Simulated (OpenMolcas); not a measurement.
# Tc⁴⁺ among point charges: CASSCF and CASPT2 levels and susceptibility

Aim: the splitting of the states of Tc⁴⁺ in the field of 5 point charges, its lowest levels with spin-orbit coupling and its magnetic susceptibility.

The numbers are computed with OpenMolcas 26.06 (state-averaged CASSCF and CASPT2, spin-orbit coupling by RASSI with atomic mean-field integrals), except any that are marked as measured or tabulated.

**1. The system**

```
Species                           : Tc⁴⁺ (technetium, Z = 43, 39 electrons)
Basis                             : ANO-RCC-VDZP [6s5p3d1f], 43 functions
Scalar Hamiltonian                : DKH2, point nucleus
Inactive shells                   : 1s 2s 2p 3s 3p 3d 4s 4p
Active space                      : 3 electrons in 5 orbitals (4d)
Some configurations of this space : 4d3
Orbitals                          : optimised for each spin and parity, averaged over all roots
```

The outer shells:

4d3
```
4d [↑ ][↑ ][↑ ][  ][  ]
```

The ion sits among 5 point charges of -1 e arranged as a trigonal bipyramid (D3h), 1.86 Å from the ion, with the axial distance 2.288 Å.

Each step is its own input file, run in one work folder so that later steps find the files of earlier ones. Labels, J, g values, rates, χT and fits are worked out afterwards by a script from the matrices that RASSI stores.

**2. Basis and integrals**

Input file a.inp:

```
&GATEWAY
Coord
1

Tc 0.0 0.0 0.0
Basis=ANO-RCC-VDZP
Group=NoSym
NoMove
AngMom=0.0 0.0 0.0
AMFI
XField
5 Angstrom 0
1.860000 0.000000 0.000000 -1.000000
-0.930000 1.610807 0.000000 -1.000000
-0.930000 -1.610807 0.000000 -1.000000
0.000000 0.000000 2.287800 -1.000000
0.000000 0.000000 -2.287800 -1.000000
&SEWARD
```

The log of the run:

```text
Basis set label: TC.ANO-RCC...6S5P3D1F.

      Electronic valence basis set:
      ------------------
      Associated Effective Charge  43.000000 au
      Associated Actual Charge     43.000000 au
      Nuclear Model: Point charge

      Shell  nPrim  nBasis  Cartesian Spherical Contaminant
         s      21       6        X
         p      18       5        X
         d      13       3                 X
         f       6       1                 X
                  Relativistic Douglas-Kroll-Hess integrals:
                    - DKH order of Hamiltonian: 2
                    - DKH order of Properties : 0
                  Atomic mean-field integrals
```

**3. CASSCF: quartets, 10 roots**

Input file a.inp:

```
&RASSCF
FileOrb=start.orb
Symmetry=1
Spin=4
nActEl=3 0 0
Inactive=18
Ras2=5
CIRoot=10 10 1
SDav=10
CIMx=300
Iter=120 100
PrWF=0.3
OrbListing=Nothing
MaxOrb=0
>>> COPY $Project.JobIph JOB001
```

start.orb holds the contracted functions of the basis, ordered by shell, or the orbitals of the step before.

The log of the run, cut to the lines that bear on the results:

```text
[...]
      Number of active orbitals                  5
[...]
      Spin quantum number                      1.5
[...]
      Active orbitals                            5
[...]
      Number of CSFs                            10
      Number of root(s) required                10
[...]
      Convergence after  7 iterations
[...]
      Natural orbitals and occupation numbers for root  1
      sym 1:   0.000000   1.000000   0.000000   1.000000   1.000000
      Natural orbitals and occupation numbers for root  2
      sym 1:   1.000000   1.000000  -0.000000   1.000000  -0.000000
      Natural orbitals and occupation numbers for root  3
      sym 1:   0.499998   0.500002   1.000000   0.499998   0.500002
::    RASSCF root number  1 Total energy:  -4284.43749285
::    RASSCF root number  2 Total energy:  -4284.43749285
::    RASSCF root number  3 Total energy:  -4284.42489997
[...]
::    RASSCF root number  7 Total energy:  -4284.41876901
::    RASSCF root number  8 Total energy:  -4284.36914793
::    RASSCF root number  9 Total energy:  -4284.36058757
::    RASSCF root number 10 Total energy:  -4284.36058757
```

**4. Reference wave functions, doublets, 40 roots**

Input file a.inp:

```
&RASSCF
FileOrb=start.orb
Symmetry=1
Spin=2
nActEl=3 0 0
Inactive=18
Ras2=5
CIRoot=40 40 1
SDav=40
CIMx=300
Iter=120 100
PrWF=0.3
OrbListing=Nothing
MaxOrb=0
>>> COPY $Project.JobIph JOB002
```

The log of the run, cut to the lines that bear on the results:

```text
[...]
      Number of active orbitals                  5
[...]
      Spin quantum number                      0.5
[...]
      Active orbitals                            5
[...]
      Number of CSFs                            40
      Number of root(s) required                40
[...]
      Convergence after  6 iterations
[...]
      Natural orbitals and occupation numbers for root  1
      sym 1:   0.109611   1.392284   0.309666   0.854871   0.333568
      Natural orbitals and occupation numbers for root  2
      sym 1:   0.109782   0.854871   0.308146   1.392284   0.334917
      Natural orbitals and occupation numbers for root  3
      sym 1:   0.412534   0.905735   0.363460   0.905735   0.412536
::    RASSCF root number  1 Total energy:  -4284.36833123
::    RASSCF root number  2 Total energy:  -4284.36833123
::    RASSCF root number  3 Total energy:  -4284.36704521
[...]
::    RASSCF root number 27 Total energy:  -4284.32597337
::    RASSCF root number 28 Total energy:  -4284.32419104
::    RASSCF root number 29 Total energy:  -4284.28044014
::    RASSCF root number 30 Total energy:  -4284.28044014
```

**5. RASSI: spin-orbit coupling between the states**

Input file a.inp:

```
&RASSI
NrOfJobIphs=2 10 40
1 2 3 4 5 6 7 8 9 10
1 2 3 4 5 6 7 8 9 10 11 12 13 14 15 16 17 18 19 20 21 22 23 24 25 26 27
28 29 30 31 32 33 34 35 36 37 38 39 40
IphNames
JOB001
JOB002
EJob
SpinOrbit
DIPRint=1.0
SOCoupling=1000.0
Subsets=2
Property=9
'ANGMOM' 1 'ANGMOM' 2 'ANGMOM' 3 'MLTPL  1' 1 'MLTPL  1' 2 'MLTPL  1' 3
'AMFI' 1 'AMFI' 2 'AMFI' 3
SOProperty=3
'ANGMOM' 1 'ANGMOM' 2 'ANGMOM' 3
```

The log of the run, cut to the lines that bear on the results:

```text
SPIN-FREE ENERGIES:
  (Shifted by EMIN (a.u.) =      -4284.4374928534)
 SF State       Relative EMIN(au)   Rel lowest level(eV)    D:o, cm**(-1)      L_eff
     1             0.0000000000        0.0000000000              0.0000         3.0
     2             0.0000000062        0.0000001675              0.0014         3.0
     3             0.0125928810        0.3426697488           2763.8179         3.0
     4             0.0126182603        0.3433603545           2769.3880         3.0
     5             0.0140278654        0.3817176623           3078.7606         3.0
     6             0.0140278669        0.3817177040           3078.7609         3.0
     7             0.0187238400        0.5095016433           4109.4079         2.9
     8             0.0683449230        1.8597600966          14999.9768         1.2
    11             0.0691616263        1.8819837256          15179.2224         4.0
    12             0.0691616263        1.8819837256          15179.2224         4.0
[...]
Eigenvalues of complex Hamiltonian:
   -----------------------------------
  (Shifted by EMIN (a.u.) =      -4284.4374928534)
 SO State       Relative EMIN(au)   Rel lowest level(eV)    D:o, cm**(-1)     J-value
     1            -0.0068340316        0.0000000000              0.0000         2.2
     2            -0.0068340316        0.0000000000              0.0000         2.2
     3            -0.0053358684        0.0407670983            328.8088         1.8
     4            -0.0053358684        0.0407670983            328.8088         1.8
     5            -0.0015253080        0.1444577286           1165.1302         1.9
     6            -0.0015253080        0.1444577286           1165.1302         1.9
     7             0.0034006786        0.2785006529           2246.2593         2.2
     8             0.0034006786        0.2785006529           2246.2593         2.2
     9             0.0056297035        0.3391555107           2735.4737         2.2
    10             0.0056297035        0.3391555107           2735.4737         2.2
    11             0.0071324315        0.3800468206           3065.2843         2.2
[...]
```

These steps took 7.7 s in all on 1 thread, shared host.

Spin-free states, with their symmetry labels:

```
state  degeneracy  E (cm-1)  free-ion L (%)
   4E           2         0         F (100)
  4A1           1      2764         F (100)
  4A2           1      2769         F (100)
   4E           2      3079         F (100)
  4A2           1      4109          F (93)
  4A2           1     15000          P (93)
   2E           2     15179          G (72)
  2A1           1     15461          G (93)
   2E           2     15763          G (84)
   2E           2     16135          G (88)
   4E           2     16879         P (100)
  2A2           1     17704         G (100)
  2A1           1     17736         G (100)
  2A2           1     18789          H (82)
   2E           2     19601          H (49)
   2E           2     19875          H (70)
  2A2           1     21920          P (78)
   2E           2     21984          P (67)
  2A1           1     22064         H (100)
  2A2           1     22082         H (100)
   2E           2     22805         H (100)
   2E           2     24022          D (88)
   2E           2     24362          H (82)
   2E           2     24476          D (62)
```

With spin-orbit coupling:

```json
{"E (cm-1)": "0.0", "Degeneracy": "2", "Label": "E1/2", "2S+1": "4", "g": "0.22 0.22 1.85"}
{"E (cm-1)": "328.8", "Degeneracy": "2", "Label": "E3/2", "2S+1": "4", "g": "0.00 0.00 1.89"}
{"E (cm-1)": "1165", "Degeneracy": "2", "Label": "E1/2", "2S+1": "4", "g": "0.00 0.00 5.87"}
{"E (cm-1)": "2246", "Degeneracy": "2", "Label": "E1/2", "2S+1": "4", "g": "0.00 0.00 9.83"}
{"E (cm-1)": "2735", "Degeneracy": "2", "Label": "E3/2", "2S+1": "4", "g": "0.00 0.00 0.41"}
{"E (cm-1)": "3065", "Degeneracy": "2", "Label": "E1/2", "2S+1": "4", "g": "2.47 2.47 2.49"}
{"E (cm-1)": "3899", "Degeneracy": "2", "Label": "E1/2", "2S+1": "4", "g": "0.02 0.02 4.34"}
{"E (cm-1)": "4212", "Degeneracy": "2", "Label": "E3/2", "2S+1": "4", "g": "0.00 0.00 4.45"}
{"E (cm-1)": "4257", "Degeneracy": "2", "Label": "E1/2", "2S+1": "4", "g": "1.58 4.69 4.69"}
{"E (cm-1)": "4891", "Degeneracy": "2", "Label": "E1/2", "2S+1": "4", "g": "0.02 0.02 8.13"}
{"E (cm-1)": "5267", "Degeneracy": "2", "Label": "E1/2", "2S+1": "4", "g": "0.01 0.01 7.75"}
{"E (cm-1)": "5670", "Degeneracy": "2", "Label": "E3/2", "2S+1": "4", "g": "0.00 0.00 11.96"}
{"E (cm-1)": "6176", "Degeneracy": "2", "Label": "E3/2", "2S+1": "4", "g": "0.00 0.00 5.21"}
{"E (cm-1)": "6465", "Degeneracy": "2", "Label": "E1/2", "2S+1": "4", "g": "1.76 6.36 6.36"}
{"E (cm-1)": "15495", "Degeneracy": "2", "Label": "E3/2", "2S+1": "4", "g": "0.00 0.00 4.87"}
{"E (cm-1)": "15768", "Degeneracy": "2", "Label": "E1/2", "2S+1": "2", "g": "0.49 0.49 1.50"}
{"E (cm-1)": "16114", "Degeneracy": "2", "Label": "E1/2", "2S+1": "4", "g": "0.19 0.19 1.49"}
{"E (cm-1)": "16232", "Degeneracy": "2", "Label": "E3/2", "2S+1": "2", "g": "0.00 0.00 4.42"}
{"E (cm-1)": "16256", "Degeneracy": "2", "Label": "E1/2", "2S+1": "2", "g": "0.01 0.01 6.02"}
{"E (cm-1)": "17067", "Degeneracy": "2", "Label": "E1/2", "2S+1": "4", "g": "2.42 2.54 2.54"}
{"E (cm-1)": "17303", "Degeneracy": "2", "Label": "E3/2", "2S+1": "2", "g": "0.00 0.00 2.51"}
{"E (cm-1)": "17332", "Degeneracy": "2", "Label": "E1/2", "2S+1": "2", "g": "0.02 0.02 5.89"}
{"E (cm-1)": "17765", "Degeneracy": "2", "Label": "E1/2", "2S+1": "2", "g": "1.42 3.62 3.62"}
{"E (cm-1)": "18099", "Degeneracy": "2", "Label": "E3/2", "2S+1": "2", "g": "0.00 0.00 9.90"}
```

The table of states holds 24 of 33 computed; the rest, higher up, is left out. Labels of spin-orbit levels are those of the rotation subgroup (D3 for D3h). Principal g values are given for doublets only; a zero marks a field direction without first-order Zeeman splitting.

Powder χT (cm³ K/mol): 0.11 at 2 K, 0.12 at 5 K, 0.12 at 10 K, 0.13 at 20 K, 0.17 at 50 K, 0.22 at 100 K, 0.28 at 150 K, 0.32 at 200 K, 0.37 at 250 K, 0.41 at 300 K.

**6. CASPT2: IPEA 0.25, imaginary shift 0.1 (closed shells correlated: 4s 4p)**

Input file a.inp:

```
>>> COPY JOB001 $Project.JobIph
&CASPT2
Multistate=10 1 2 3 4 5 6 7 8 9 10
NoMult
Frozen=14
IPEA=0.25
Imaginary=0.1
MaxIter=60
WThr=0.0 0.3 0.05
PrWF=0.5
NoMix
>>> COPY JOB002 $Project.JobIph
&CASPT2
Multistate=40 1 2 3 4 5 6 7 8 9 10 11 12 13 14 15 16 17 18 19 20 21 22
23 24 25 26 27 28 29 30 31 32 33 34 35 36 37 38 39 40
NoMult
Frozen=14
IPEA=0.25
Imaginary=0.1
MaxIter=60
WThr=0.0 0.3 0.05
PrWF=0.5
NoMix
```

The log of the run:

```text
Orbital specifications:
      -----------------------

      Symmetry species                           1
                                                 a
      Frozen orbitals                           14
      Inactive orbitals                          4
      Active orbitals                            5
      Secondary orbitals                        20
      Deleted orbitals                           0
      Number of basis functions                 43
Type of calculation                        SS-CASPT2
      Fock operator                              state-specific
      IPEA shift                                 0.25
      Real shift                                 0.00
      Imaginary shift                            0.10
      The input orbitals will be transformed to quasi-canonical
Reference energy:       -4284.4374928534
      E2 (Non-variational):      -0.1875250393
      Shift correction:          -0.0000925257
      E2 (Variational):          -0.1876175650
      Total energy:           -4284.6251104184
      Residual norm:              0.0000000294
      Reference weight:           0.96115
      Contributions to the CASPT2 correlation energy
      Active & Virtual Only:         -0.0128424155
      One Inactive Excited:          -0.0864133307
      Two Inactive Excited:          -0.0882692931
Reference energy:       -4284.4374928472
      E2 (Non-variational):      -0.1866577681
      Shift correction:          -0.0000907114
      E2 (Variational):          -0.1867484796
      Total energy:           -4284.6242413268
      Residual norm:              0.0000000273
      Reference weight:           0.96157
      Contributions to the CASPT2 correlation energy
      Active & Virtual Only:         -0.0126127778
      One Inactive Excited:          -0.0857963947
      Two Inactive Excited:          -0.0882485957
::    CASPT2 Root  1     Total energy:  -4284.62511042
::    CASPT2 Root  2     Total energy:  -4284.62424133
::    CASPT2 Root  3     Total energy:  -4284.61413229
::    CASPT2 Root  4     Total energy:  -4284.61412068
::    CASPT2 Root  5     Total energy:  -4284.61272202
::    CASPT2 Root  6     Total energy:  -4284.61272194
::    CASPT2 Root  7     Total energy:  -4284.60872386
::    CASPT2 Root  8     Total energy:  -4284.56717080
::    CASPT2 Root  9     Total energy:  -4284.55912687
::    CASPT2 Root 10     Total energy:  -4284.55912652
Orbital specifications:
      -----------------------

      Symmetry species                           1
                                                 a
      Frozen orbitals                           14
      Inactive orbitals                          4
      Active orbitals                            5
      Secondary orbitals                        20
      Deleted orbitals                           0
      Number of basis functions                 43
Type of calculation                        SS-CASPT2
      Fock operator                              state-specific
      IPEA shift                                 0.25
      Real shift                                 0.00
      Imaginary shift                            0.10
      The input orbitals will be transformed to quasi-canonical
Reference energy:       -4284.3683312271
      E2 (Non-variational):      -0.1938237342
      Shift correction:          -0.0001039866
      E2 (Variational):          -0.1939277208
      Total energy:           -4284.5622589479
      Residual norm:              0.0000007880
      Reference weight:           0.95904
      Contributions to the CASPT2 correlation energy
      Active & Virtual Only:         -0.0152183643
      One Inactive Excited:          -0.0887163121
      Two Inactive Excited:          -0.0898890578
Reference energy:       -4284.3683312271
      E2 (Non-variational):      -0.1938315046
      Shift correction:          -0.0001040149
      E2 (Variational):          -0.1939355196
      Total energy:           -4284.5622667466
      Residual norm:              0.0000007880
      Reference weight:           0.95903
      Contributions to the CASPT2 correlation energy
      Active & Virtual Only:         -0.0152254957
      One Inactive Excited:          -0.0887169351
      Two Inactive Excited:          -0.0898890738
::    CASPT2 Root  1     Total energy:  -4284.56225895
::    CASPT2 Root  2     Total energy:  -4284.56226675
::    CASPT2 Root  3     Total energy:  -4284.56299475
::    CASPT2 Root  4     Total energy:  -4284.56015342
::    CASPT2 Root  5     Total energy:  -4284.56015968
::    CASPT2 Root  6     Total energy:  -4284.55878072
::    CASPT2 Root  7     Total energy:  -4284.55881606
::    CASPT2 Root  8     Total energy:  -4284.55238863
::    CASPT2 Root  9     Total energy:  -4284.55227216
::    CASPT2 Root 10     Total energy:  -4284.54638075
::    CASPT2 Root 11     Total energy:  -4284.54402751
::    CASPT2 Root 12     Total energy:  -4284.54404856
::    CASPT2 Root 13     Total energy:  -4284.54287080
::    CASPT2 Root 14     Total energy:  -4284.54312715
::    CASPT2 Root 15     Total energy:  -4284.53757097
::    CASPT2 Root 16     Total energy:  -4284.53516242
::    CASPT2 Root 17     Total energy:  -4284.53516380
::    CASPT2 Root 18     Total energy:  -4284.53053753
::    CASPT2 Root 19     Total energy:  -4284.53048098
::    CASPT2 Root 20     Total energy:  -4284.52690197
::    CASPT2 Root 21     Total energy:  -4284.52690477
::    CASPT2 Root 22     Total energy:  -4284.53061380
::    CASPT2 Root 23     Total energy:  -4284.53062478
::    CASPT2 Root 24     Total energy:  -4284.51882123
::    CASPT2 Root 25     Total energy:  -4284.51880400
::    CASPT2 Root 26     Total energy:  -4284.52207429
::    CASPT2 Root 27     Total energy:  -4284.52212636
::    CASPT2 Root 28     Total energy:  -4284.52652489
::    CASPT2 Root 29     Total energy:  -4284.48652829
::    CASPT2 Root 30     Total energy:  -4284.48666009
```

Time for this run: 3.2 s (1 thread, shared host).

SS-CASPT2: lowest energy less the reference's lowest, -0.1872 hartree; reference weights 0.952 to 0.962.

Spin-free states, with their symmetry labels:

```
state  degeneracy  E (cm-1)  free-ion L (%)
   4E           2         0         F (100)
  4A1           1      2314         F (100)
  4A2           1      2317         F (100)
   4E           2      2624         F (100)
  4A2           1      3501          F (93)
  4A2           1     12621          P (93)
  2A1           1     13537          G (93)
   2E           2     13698          G (72)
   2E           2     14160          G (84)
   4E           2     14386         P (100)
   2E           2     14458          G (88)
  2A2           1     15865         G (100)
  2A1           1     15891         G (100)
  2A2           1     17184          H (82)
   2E           2     17698          H (49)
   2E           2     17926          H (70)
  2A2           1     19117          P (78)
   2E           2     19646          P (67)
   2E           2     20643          D (88)
  2A1           1     20661         H (100)
  2A2           1     20673         H (100)
   2E           2     21459         H (100)
  2A1           1     21542          D (93)
   2E           2     22513          D (62)
```

With spin-orbit coupling:

```
E (cm-1)  Degeneracy  Label  2S+1                g
       0           2   E1/2     4   0.30 0.30 1.79
     270           2   E3/2     4   0.00 0.00 1.83
    1130           2   E1/2     4   0.00 0.00 5.82
    2250           2   E1/2     4   0.00 0.00 9.77
    2380           2   E3/2     4   0.00 0.00 0.57
    2620           2   E1/2     4   2.45 2.57 2.57
    3540           2   E1/2     4   0.01 0.01 4.46
    3790           2   E3/2     4   0.00 0.00 4.45
    3870           2   E1/2     4   1.59 4.76 4.76
    4520           2   E1/2     4   0.01 0.01 8.19
    4900           2   E1/2     4   0.00 0.00 7.68
    5260           2   E3/2     4  0.00 0.00 11.96
    5670           2   E3/2     4   0.00 0.00 5.11
    5940           2   E1/2     4   1.73 6.39 6.39
   13380           2   E3/2     4   0.00 0.00 5.40
   13580           2   E1/2     4   1.79 2.79 2.79
   14240           2   E1/2     2   1.56 1.85 1.85
   14620           2   E3/2     2   0.00 0.00 4.01
   14720           2   E1/2     2   0.01 0.01 6.02
   14750           2   E1/2     4   2.50 2.91 2.91
   15560           2   E3/2     2   0.00 0.00 2.77
   15700           2   E1/2     4   1.32 4.14 4.14
   15720           2   E1/2     2   0.02 0.02 5.94
   16120           2   E3/2     4   0.00 0.00 3.68
```

Powder χT (cm³ K/mol): 0.11 at 2 K, 0.11 at 5 K, 0.12 at 10 K, 0.13 at 20 K, 0.16 at 50 K, 0.21 at 100 K, 0.26 at 150 K, 0.30 at 200 K, 0.34 at 250 K, 0.37 at 300 K.

**7. The methods side by side**

A. CASSCF
B. SS-CASPT2, IPEA 0.25, imaginary shift 0.1 (closed shells correlated: 4s 4p)

```csv
method,ground state,first state of that spin (cm-1),first gap with spin-orbit (cm-1),χT at 300 K
A,4E,4A1 2764,328.8,0.41
B,4E,4A1 2314,265.8,0.37
```

**8. Summary of results**

| quantity | value |
| --- | --- |
| method | SS-CASPT2, IPEA 0.25, imaginary shift 0.1 (closed shells correlated: 4s 4p) |
| spin-free ground state | 4E, 2-fold in its orbital part |
| first state of the same spin within the active space | 4A1 at 2310 cm⁻¹ |
| lowest level | 2-fold E1/2, g = 0.30, 0.30, 1.79 |
| next level | 265.8 cm⁻¹ |
| χT at 300 K | 0.37 cm³ K/mol |
| effective moment at 300 K | 1.73 μB |

Cost by method:

| method | time of its own steps | time with the reference |
| --- | --- | --- |
| A. CASSCF | 7.7 s | 7.7 s |
| B. SS-CASPT2, IPEA 0.25, imaginary shift 0.1, +4s 4p | 3.2 s | 11 s |

Times are of one thread on a shared host.

**Reading.** The spin-free ground state (4E) comes to 100 % from free-ion F terms and keeps the highest spin of the shell. χT at 300 K is 0.37, against 1.88 cm³ K/mol for the spin alone, so spin-orbit coupling lowers it. CASPT2 does not keep the components of a term degenerate, and the means are used. The field of point charges can differ much from that of real complexes. Point charges carry no covalency, so the field is a model and not that of real ligands.
